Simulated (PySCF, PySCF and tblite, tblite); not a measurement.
# PhCHFCH2CH3 (C₉H₁₁F): conformers and averaged spectra, part 2 of 3

PySCF and tblite. Atoms count from 0. Earlier steps stand in the parts before.

## 6. Shieldings, conformer 3: PBE0/pcSseg-1

The job: settings as JSON, then the geometry in Å.

```
{"job": {"xc": "PBE0", "basis": "pcSseg-1", "kind": "nmr", "pop": false}, "charge": 0, "multiplicity": 1}
C     -2.178946    -0.724093     0.828608
C     -2.039124    -0.501074    -0.672254
C     -1.089558     0.657461    -1.002324
F     -1.643344     1.832839    -0.526698
C      0.285649     0.449526    -0.424466
C      1.160282    -0.429698    -1.051475
C      2.414690    -0.663891    -0.519304
C      2.809250    -0.017366     0.640568
C      1.943791     0.863567     1.264624
C      0.685071     1.094547     0.737276
H     -2.523518     0.187221     1.311091
H     -2.901008    -1.513046     1.023656
H     -1.224913    -1.009535     1.266189
H     -1.655422    -1.401609    -1.153953
H     -3.016734    -0.270152    -1.100473
H     -1.025895     0.785495    -2.092624
H      0.855920    -0.929800    -1.960201
H      3.087664    -1.349934    -1.012347
H      3.790444    -0.198738     1.053729
H      2.246899     1.372324     2.167740
H      0.009883     1.782900     1.222165
```

The log of the run:

```text
coarse grid: 17680 points
cycle   1  E = -448.7188014732  dE =  1.502e+00  |g| = 5.822e-01  |ddm| = 4.290e+00
cycle   2  E = -448.6894832380  dE =  2.932e-02  |g| = 7.462e-01  |ddm| = 1.280e+00
cycle   3  E = -448.7908484063  dE = -1.014e-01  |g| = 8.555e-02  |ddm| = 6.865e-01
cycle   4  E = -448.7919793455  dE = -1.131e-03  |g| = 4.377e-02  |ddm| = 1.215e-01
cycle   5  E = -448.7924157134  dE = -4.364e-04  |g| = 1.199e-02  |ddm| = 5.577e-02
cycle   6  E = -448.7924490192  dE = -3.331e-05  |g| = 4.474e-03  |ddm| = 1.476e-02
cycle   7  E = -448.7924539804  dE = -4.961e-06  |g| = 5.693e-04  |ddm| = 4.490e-03
final grid: 171568 points
cycle   8  E = -448.8583524406  dE = -5.975e-05  |g| = 8.958e-03  |ddm| = 5.957e-02
cycle   9  E = -448.8583465549  dE =  5.886e-06  |g| = 1.067e-02  |ddm| = 2.066e-02
cycle  10  E = -448.8583728774  dE = -2.632e-05  |g| = 1.329e-03  |ddm| = 1.080e-02
cycle  11  E = -448.8583731596  dE = -2.822e-07  |g| = 3.340e-04  |ddm| = 1.480e-03
cycle  12  E = -448.8583731784  dE = -1.886e-08  |g| = 1.340e-04  |ddm| = 3.857e-04
cycle  13  E = -448.8583731829  dE = -4.474e-09  |g| = 4.240e-05  |ddm| = 1.765e-04
cycle  14  E = -448.8583731834  dE = -4.557e-10  |g| = 8.855e-06  |ddm| = 5.164e-05
converged SCF energy = -448.8583731834

GIAO shielding tensors (ppm)
atom      isotropic    diamagn.    paramagn.     s11        s22        s33       span
  0 C      179.341     248.062     -68.721    172.742    180.990    184.291     11.548
  1 C      152.202     250.006     -97.804    134.976    153.542    168.089     33.112
  2 C       90.122     240.310    -150.188     60.274     73.562    136.530     76.255
  3 F      397.558     475.356     -77.797    344.911    411.950    435.815     90.904
  4 C       39.993     263.789    -223.796    -56.357      9.988    166.348    222.705
  5 C       57.636     251.313    -193.678    -47.600     45.877    174.629    222.229
  6 C       53.446     253.624    -200.178    -57.423     39.122    178.638    236.061
  7 C       54.218     253.820    -199.602    -54.748     39.237    178.163    232.911
  8 C       53.092     253.922    -200.830    -58.241     38.612    178.905    237.146
  9 C       55.396     249.076    -193.680    -55.186     36.197    185.175    240.361
 10 H       30.591      30.418       0.172     26.103     29.325     36.345     10.242
 11 H       31.008      28.302       2.706     25.951     27.934     39.138     13.187
 12 H       31.297      31.627      -0.330     25.485     32.783     35.622     10.138
 13 H       30.237      31.877      -1.640     25.908     28.820     35.983     10.075
 14 H       29.479      29.525      -0.046     25.503     27.386     35.550     10.047
 15 H       25.616      30.591      -4.975     21.964     25.655     29.230      7.266
 16 H       24.438      33.238      -8.800     20.577     23.180     29.557      8.980
 17 H       24.057      29.974      -5.917     20.586     24.625     26.960      6.374
 18 H       24.116      29.270      -5.154     20.725     25.016     26.607      5.883
 19 H       23.973      30.205      -6.233     20.463     24.375     27.080      6.618
 20 H       23.816      33.137      -9.322     19.749     22.101     29.596      9.847
```

Wall time 65 s (1 thread of Arm Neoverse N1, shared host); peak memory 1 GiB.

This run: HOMO -7.23 eV, LUMO -0.33 eV; dipole 1.68 D.

## 7. Boltzmann average: properties at PBE0/pcSseg-1

The job: settings as JSON, then the geometry in Å.

```
{"job": {"study": "conf", "smiles": "CC[C@@H](F)c1ccccc1", "search": {"seed": 9404, "n_embed": 90, "ff_keep": 18, "window": 1.0, "nmax": 10, "temps": [150, 220, 298.15, 320, 400], "t_ref": 298.15, "order": 0.001, "w0": 50.0}, "level": {"nmr": {"xc": "PBE0", "basis": "pcSseg-1"}}, "kind": "conf"}, "charge": 0, "multiplicity": 1}
C     -2.178946    -0.724093     0.828608
C     -2.039124    -0.501074    -0.672254
C     -1.089558     0.657461    -1.002324
F     -1.643344     1.832839    -0.526698
C      0.285649     0.449526    -0.424466
C      1.160282    -0.429698    -1.051475
C      2.414690    -0.663891    -0.519304
C      2.809250    -0.017366     0.640568
C      1.943791     0.863567     1.264624
C      0.685071     1.094547     0.737276
H     -2.523518     0.187221     1.311091
H     -2.901008    -1.513046     1.023656
H     -1.224913    -1.009535     1.266189
H     -1.655422    -1.401609    -1.153953
H     -3.016734    -0.270152    -1.100473
H     -1.025895     0.785495    -2.092624
H      0.855920    -0.929800    -1.960201
H      3.087664    -1.349934    -1.012347
H      3.790444    -0.198738     1.053729
H      2.246899     1.372324     2.167740
H      0.009883     1.782900     1.222165
```

The log of the run:

```text
conformer  sym    E(xTB)   E(DFT)   G(298.15 K)  weight  dipole/D
    1     C1      0.000    0.334    0.277   0.2539    1.874
    2     C1      0.362    0.335    0.102   0.3411    1.678
    3     C1      0.401    0.000    0.000   0.4050    1.682

mean shielding (ppm) by class
class atoms           150 K      220 K   298.15 K      320 K      400 K
  0 C  0            176.762    176.392    176.193    176.157    176.061
  1 C  1            150.259    149.995    149.857    149.832    149.768
  2 C  2             88.297       88.0     87.833     87.801     87.715
  3 F  3            391.553    390.281    389.504    389.348     388.91
  4 C  4             38.898     38.752     38.677     38.663     38.628
  5 C  5,9           56.511     56.481     56.458     56.453     56.437
  6 C  6,8           53.191      53.18     53.175     53.174     53.171
  7 C  7             54.032     53.991     53.967     53.962     53.948
  8 H  10,11,12      30.807     30.789     30.781      30.78     30.777
  9 H  13            30.016     29.975     29.951     29.947     29.933
 10 H  14            29.829     29.884     29.914      29.92     29.935
 11 H  15            25.952     26.007     26.037     26.043     26.059
 12 H  16,20         24.111     24.108     24.106     24.105     24.104
 13 H  17,19         24.021     24.022     24.022     24.022     24.023
 14 H  18            24.117     24.116     24.116     24.115     24.115
```

The search (ETKDG, MMFF94s, GFN2-xTB) embedded 90 structures, kept 3 distinct ones after the force field and 3 after xTB; 3 were carried on (window 1.0 kcal/mol at the search's own energies). Energies: PBE0/pcSseg-1 with D3(BJ).

The conformers at 298 K:

```tsv
no.	group	mirror pair	ΔE xTB	ΔE DFT	ΔG	weight (%)	μ (D)	C0–C1–C2–F3 (°)	F3–C2–C4–C5 (°)	A, B, C (GHz)
1	C1	no	0.00	0.33	0.28	25.4	1.87	172	40	2.22, 0.95, 0.80
2	C1	no	0.36	0.34	0.10	34.1	1.68	65	-152	3.05, 0.78, 0.69
3	C1	no	0.40	0.00	0.00	40.5	1.68	-65	-161	2.45, 0.90, 0.85
```

Energies in kcal/mol. ΔG holds xTB vibrations and rotation, symmetry numbers and mirror pairs.

Weights (%) by temperature:

```tsv
no.	150 K	220 K	298 K	320 K	400 K
3	52.3	44.7	40.5	39.7	37.6
2	29.2	32.5	34.1	34.4	35.0
1	18.5	22.7	25.4	25.9	27.4
```

Other ways of weighting, at the same temperature:

```tsv
scheme	3	2	1	mean μ (D)
DFT free energy	40	34	25	1.73
DFT energy, symmetry counted	47	27	27	1.73
DFT energy alone	47	27	27	1.73
xTB energy, symmetry counted	25	26	49	1.77
xTB free energy	21	33	46	1.77
lowest conformer only	100	0	0	1.68
equal weights	33	33	33	1.75
conformers found from three starts alone	54	46	0	1.68
```

Shifts against references run at the same level (13C TMS 186.9, 19F CFCl3 170.9, 1H TMS 31.72 ppm of shielding), by class of atoms, at 298 K:

```tsv
atoms	environment	no. 3	no. 2	no. 1	average
C4	substituted aromatic carbon	146.9	150.0	148.0	148.2
C6, C8	aromatic CH	133.7	133.9	133.7	133.8
C7	aromatic CH	132.7	132.8	133.6	133.0
C5, C9	aromatic CH	130.4	129.6	131.8	130.5
C2	sp3 CH bonded to F, on an aromatic ring	96.8	100.4	101.0	99.1
C1	sp3 CH2	34.7	40.1	36.7	37.1
C0	methyl carbon	7.6	14.1	11.2	10.7
H17, H19	hydrogen on an aromatic CH	7.70	7.68	7.71	7.70
H16, H20	hydrogen on an aromatic CH	7.59	7.60	7.66	7.61
H18	hydrogen on an aromatic CH	7.60	7.57	7.64	7.60
H15	hydrogen on an sp3 CH bonded to F, on an aromatic ring	6.10	5.43	5.34	5.68
H14	hydrogen on an sp3 CH2	2.24	1.48	1.55	1.80
H13	hydrogen on an sp3 CH2	1.48	1.76	2.22	1.77
H10, H11, H12	hydrogen on a methyl carbon	0.75	1.31	0.72	0.94
F3	fluorine on an sp3 carbon	-226.6	-223.5	-199.0	-218.6
```

Effective distances for nuclear Overhauser effects, ⟨r⁻⁶⟩^(−1/6) over all pairs of two classes (Å): H13···H14 1.77; H17···H18 2.47; H14···H15 2.58; H13···H15 2.60; H10···H13 2.61; H10···H14 2.61; H15···H16 2.75; H16···H17 2.76.

## 8. Shieldings, conformer 1: X3LYP/cc-pVDZ

The job: settings as JSON, then the geometry in Å.

```
{"job": {"xc": "X3LYP", "basis": "cc-pVDZ", "kind": "nmr", "pop": false}, "charge": 0, "multiplicity": 1}
C     -2.128405     0.444995     1.299281
C     -2.169866    -0.086638    -0.126104
C     -1.061477    -1.110854    -0.388809
F     -1.285350    -1.675544    -1.636209
C      0.306212    -0.483954    -0.350204
C      0.779564     0.222642    -1.448061
C      2.022761     0.827576    -1.404687
C      2.797141     0.742689    -0.260205
C      2.328754     0.041224     0.837831
C      1.090995    -0.575387     0.791626
H     -2.933228     1.159023     1.453792
H     -2.247029    -0.365516     2.015392
H     -1.182053     0.943953     1.495812
H     -3.129718    -0.571039    -0.317906
H     -2.057373     0.735286    -0.836233
H     -1.129832    -1.940360     0.327437
H      0.174737     0.282527    -2.340724
H      2.386796     1.368672    -2.265570
H      3.765896     1.218826    -0.224635
H      2.931155    -0.030546     1.731488
H      0.731401    -1.130634     1.646217
```

The log of the run:

```text
coarse grid: 17680 points
cycle   1  E = -449.1238415643  dE =  1.502e+00  |g| = 6.326e-01  |ddm| = 9.110e+00
cycle   2  E = -449.0805429123  dE =  4.330e-02  |g| = 8.267e-01  |ddm| = 2.522e+00
cycle   3  E = -449.2109170816  dE = -1.304e-01  |g| = 9.501e-02  |ddm| = 1.270e+00
cycle   4  E = -449.2124814529  dE = -1.564e-03  |g| = 4.572e-02  |ddm| = 2.150e-01
cycle   5  E = -449.2129682820  dE = -4.868e-04  |g| = 1.389e-02  |ddm| = 8.297e-02
cycle   6  E = -449.2130162069  dE = -4.792e-05  |g| = 4.763e-03  |ddm| = 2.803e-02
cycle   7  E = -449.2130221336  dE = -5.927e-06  |g| = 8.158e-04  |ddm| = 7.741e-03
final grid: 171568 points
cycle   8  E = -449.2389001911  dE = -4.160e-05  |g| = 8.265e-03  |ddm| = 7.748e-02
cycle   9  E = -449.2388902005  dE =  9.991e-06  |g| = 1.096e-02  |ddm| = 3.253e-02
cycle  10  E = -449.2389166954  dE = -2.649e-05  |g| = 1.183e-03  |ddm| = 1.765e-02
cycle  11  E = -449.2389169545  dE = -2.591e-07  |g| = 2.454e-04  |ddm| = 2.139e-03
cycle  12  E = -449.2389169650  dE = -1.053e-08  |g| = 1.074e-04  |ddm| = 4.628e-04
cycle  13  E = -449.2389169680  dE = -2.954e-09  |g| = 3.458e-05  |ddm| = 2.133e-04
cycle  14  E = -449.2389169683  dE = -3.221e-10  |g| = 9.062e-06  |ddm| = 6.194e-05
converged SCF energy = -449.2389169683

GIAO shielding tensors (ppm)
atom      isotropic    diamagn.    paramagn.     s11        s22        s33       span
  0 C      183.793     247.405     -63.613    177.483    181.013    192.881     15.398
  1 C      157.388     247.353     -89.965    144.539    152.234    175.392     30.854
  2 C       96.813     248.669    -151.856     69.380     82.721    138.338     68.958
  3 F      377.128     471.890     -94.762    333.596    392.830    404.957     71.361
  4 C       52.525     256.712    -204.186    -33.256     17.716    173.116    206.372
  5 C       71.501     257.543    -186.042    -28.277     53.660    189.119    217.397
  6 C       67.442     253.945    -186.503    -35.694     54.280    183.741    219.435
  7 C       69.167     252.913    -183.746    -32.092     55.654    183.938    216.031
  8 C       69.497     253.987    -184.490    -31.569     56.920    183.141    214.710
  9 C       69.512     259.741    -190.229    -30.339     62.559    176.317    206.656
 10 H       30.848      28.298       2.550     26.341     28.091     38.111     11.770
 11 H       31.108      31.219      -0.110     27.688     28.614     37.022      9.334
 12 H       31.264      34.900      -3.636     25.771     32.864     35.156      9.385
 13 H       29.588      28.728       0.860     25.484     28.722     34.558      9.074
 14 H       30.261      33.969      -3.708     26.468     30.205     34.109      7.641
 15 H       26.572      33.066      -6.494     23.431     27.090     29.195      5.765
 16 H       24.134      34.652     -10.517     20.289     22.048     30.066      9.777
 17 H       24.324      29.524      -5.199     21.065     24.209     27.699      6.633
 18 H       24.464      27.930      -3.466     21.312     24.650     27.431      6.119
 19 H       24.517      30.100      -5.582     21.247     24.508     27.797      6.550
 20 H       24.730      36.127     -11.397     21.565     22.941     29.683      8.117
```

Wall time 56 s (1 thread of Arm Neoverse N1, shared host); peak memory 1 GiB.

Key values: HOMO -6.90 eV, LUMO -0.21 eV; dipole 1.65 D.

## 9. Single-point energy, conformer 1: HF/6-31+G*

Changed since step 8:

```diff
@@ -1,2 +1,2 @@
-{"job": {"xc": "X3LYP", "basis": "cc-pVDZ", "kind": "nmr", "pop": false}, "charge": 0, "multiplicity": 1}
+{"job": {"xc": "HF", "basis": "6-31+G*", "kind": "sp"}, "charge": 0, "multiplicity": 1}
 C     -2.128405     0.444995     1.299281
```

The log of the run:

```text
final grid: 171568 points
cycle   1  E = -446.5352314681  dE =  2.758e+00  |g| = 6.632e-01  |ddm| = 1.407e+01
cycle   2  E = -446.6499956667  dE = -1.148e-01  |g| = 3.248e-01  |ddm| = 5.315e+00
cycle   3  E = -446.6698095125  dE = -1.981e-02  |g| = 9.887e-02  |ddm| = 1.412e+00
cycle   4  E = -446.6723768167  dE = -2.567e-03  |g| = 1.730e-02  |ddm| = 1.132e+00
cycle   5  E = -446.6724619635  dE = -8.515e-05  |g| = 4.817e-03  |ddm| = 1.460e-01
cycle   6  E = -446.6724703385  dE = -8.375e-06  |g| = 1.672e-03  |ddm| = 3.740e-02
cycle   7  E = -446.6724715569  dE = -1.218e-06  |g| = 5.063e-04  |ddm| = 1.531e-02
cycle   8  E = -446.6724716792  dE = -1.222e-07  |g| = 1.293e-04  |ddm| = 5.764e-03
cycle   9  E = -446.6724716913  dE = -1.216e-08  |g| = 3.875e-05  |ddm| = 1.743e-03
cycle  10  E = -446.6724716922  dE = -8.913e-10  |g| = 1.733e-05  |ddm| = 3.833e-04
converged SCF energy = -446.6724716922
```

It took 8.3 s on 1 thread of Arm Neoverse N1, shared host; peak memory 0.69 GiB.

In short: HOMO -9.18 eV, LUMO 1.86 eV; dipole 2.12 D.

## 10. Shieldings, conformer 2: X3LYP/cc-pVDZ

The job: settings as JSON, then the geometry in Å.

```
{"job": {"xc": "X3LYP", "basis": "cc-pVDZ", "kind": "nmr", "pop": false}, "charge": 0, "multiplicity": 1}
C     -3.265875     0.373254    -0.308906
C     -1.783596     0.100451    -0.533114
C     -1.005544     0.064778     0.785647
F     -1.453512    -1.009768     1.535523
C      0.475740    -0.052583     0.541397
C      1.237026     1.094696     0.357550
C      2.590660     0.998372     0.091732
C      3.196074    -0.244800     0.012251
C      2.441959    -1.390281     0.197490
C      1.085713    -1.296210     0.455976
H     -3.411413     1.355304     0.136735
H     -3.803818     0.338742    -1.252927
H     -3.687532    -0.374697     0.358204
H     -1.651784    -0.862671    -1.030401
H     -1.344668     0.873849    -1.165719
H     -1.230341     0.957023     1.385584
H      0.766190     2.065288     0.425534
H      3.175511     1.895331    -0.049594
H      4.254104    -0.319019    -0.191226
H      2.909812    -2.361886     0.139188
H      0.496376    -2.188229     0.606020
```

The log of the run:

```text
coarse grid: 17680 points
cycle   1  E = -449.1249840844  dE =  1.503e+00  |g| = 6.324e-01  |ddm| = 9.119e+00
cycle   2  E = -449.0778238545  dE =  4.716e-02  |g| = 8.366e-01  |ddm| = 2.532e+00
cycle   3  E = -449.2123224149  dE = -1.345e-01  |g| = 1.036e-01  |ddm| = 1.282e+00
cycle   4  E = -449.2143193904  dE = -1.997e-03  |g| = 4.540e-02  |ddm| = 2.282e-01
cycle   5  E = -449.2148074052  dE = -4.880e-04  |g| = 1.499e-02  |ddm| = 8.464e-02
cycle   6  E = -449.2148646799  dE = -5.727e-05  |g| = 4.660e-03  |ddm| = 2.952e-02
cycle   7  E = -449.2148701702  dE = -5.490e-06  |g| = 6.682e-04  |ddm| = 7.185e-03
final grid: 171568 points
cycle   8  E = -449.2405176429  dE = -4.133e-05  |g| = 7.914e-03  |ddm| = 7.030e-02
cycle   9  E = -449.2405096448  dE =  7.998e-06  |g| = 1.026e-02  |ddm| = 3.058e-02
cycle  10  E = -449.2405327167  dE = -2.307e-05  |g| = 1.120e-03  |ddm| = 1.654e-02
cycle  11  E = -449.2405329473  dE = -2.306e-07  |g| = 2.287e-04  |ddm| = 1.994e-03
cycle  12  E = -449.2405329561  dE = -8.805e-09  |g| = 1.053e-04  |ddm| = 4.233e-04
cycle  13  E = -449.2405329590  dE = -2.883e-09  |g| = 3.204e-05  |ddm| = 2.064e-04
cycle  14  E = -449.2405329593  dE = -2.799e-10  |g| = 8.258e-06  |ddm| = 5.715e-05
converged SCF energy = -449.2405329593

GIAO shielding tensors (ppm)
atom      isotropic    diamagn.    paramagn.     s11        s22        s33       span
  0 C      180.671     243.257     -62.586    167.474    179.949    194.590     27.117
  1 C      154.422     249.353     -94.931    139.702    148.432    175.133     35.431
  2 C       97.152     250.260    -153.108     70.459     87.289    133.709     63.250
  3 F      400.369     473.946     -73.577    377.342    401.947    421.820     44.478
  4 C       50.519     256.522    -206.003    -32.655     13.420    170.792    203.447
  5 C       72.261     259.308    -187.047    -25.233     62.984    179.033    204.265
  6 C       68.855     253.403    -184.547    -32.820     55.984    183.401    216.221
  7 C       69.839     252.109    -182.270    -30.815     56.392    183.940    214.754
  8 C       67.956     253.683    -185.727    -34.524     54.625    183.766    218.290
  9 C       72.673     257.393    -184.720    -26.823     54.856    189.986    216.809
 10 H       30.822      29.324       1.498     26.768     29.014     36.683      9.916
 11 H       30.695      27.307       3.388     26.578     28.060     37.447     10.870
 12 H       30.219      28.790       1.429     25.683     29.813     35.161      9.478
 13 H       30.089      34.535      -4.446     25.914     31.354     33.000      7.086
 14 H       30.277      35.119      -4.843     25.159     31.964     33.707      8.548
 15 H       26.448      34.097      -7.649     23.522     25.615     30.209      6.687
 16 H       24.751      35.966     -11.214     21.212     23.084     29.958      8.746
 17 H       24.509      29.468      -4.959     21.258     24.509     27.761      6.503
 18 H       24.541      27.088      -2.547     21.392     24.741     27.490      6.099
 19 H       24.400      29.281      -4.881     21.126     24.288     27.785      6.659
 20 H       24.198      35.384     -11.186     20.131     22.199     30.263     10.132
```

It took 54 s on 1 thread of Arm Neoverse N1, shared host; peak memory 1 GiB.

Key values: HOMO -6.83 eV, LUMO -0.13 eV; dipole 1.49 D.

## 11. Single-point energy, conformer 2: HF/6-31+G*

Changed since step 10:

```diff
@@ -1,2 +1,2 @@
-{"job": {"xc": "X3LYP", "basis": "cc-pVDZ", "kind": "nmr", "pop": false}, "charge": 0, "multiplicity": 1}
+{"job": {"xc": "HF", "basis": "6-31+G*", "kind": "sp"}, "charge": 0, "multiplicity": 1}
 C     -3.265875     0.373254    -0.308906
```

The log of the run:

```text
final grid: 171568 points
cycle   1  E = -446.5364574763  dE =  2.754e+00  |g| = 6.627e-01  |ddm| = 1.417e+01
cycle   2  E = -446.6515425454  dE = -1.151e-01  |g| = 3.220e-01  |ddm| = 6.181e+00
cycle   3  E = -446.6711828997  dE = -1.964e-02  |g| = 9.870e-02  |ddm| = 1.610e+00
cycle   4  E = -446.6737369729  dE = -2.554e-03  |g| = 1.726e-02  |ddm| = 1.353e+00
cycle   5  E = -446.6738213497  dE = -8.438e-05  |g| = 4.709e-03  |ddm| = 1.235e-01
cycle   6  E = -446.6738293698  dE = -8.020e-06  |g| = 1.627e-03  |ddm| = 4.060e-02
cycle   7  E = -446.6738305045  dE = -1.135e-06  |g| = 4.856e-04  |ddm| = 1.669e-02
cycle   8  E = -446.6738306147  dE = -1.102e-07  |g| = 1.254e-04  |ddm| = 7.307e-03
cycle   9  E = -446.6738306251  dE = -1.039e-08  |g| = 3.513e-05  |ddm| = 2.099e-03
cycle  10  E = -446.6738306257  dE = -6.393e-10  |g| = 1.503e-05  |ddm| = 4.377e-04
converged SCF energy = -446.6738306257
```

Wall time 8.3 s (1 thread of Arm Neoverse N1, shared host); peak memory 0.69 GiB.

Key values: HOMO -9.11 eV, LUMO 1.85 eV; dipole 1.92 D.

(Part 2 of 3 ends here.)
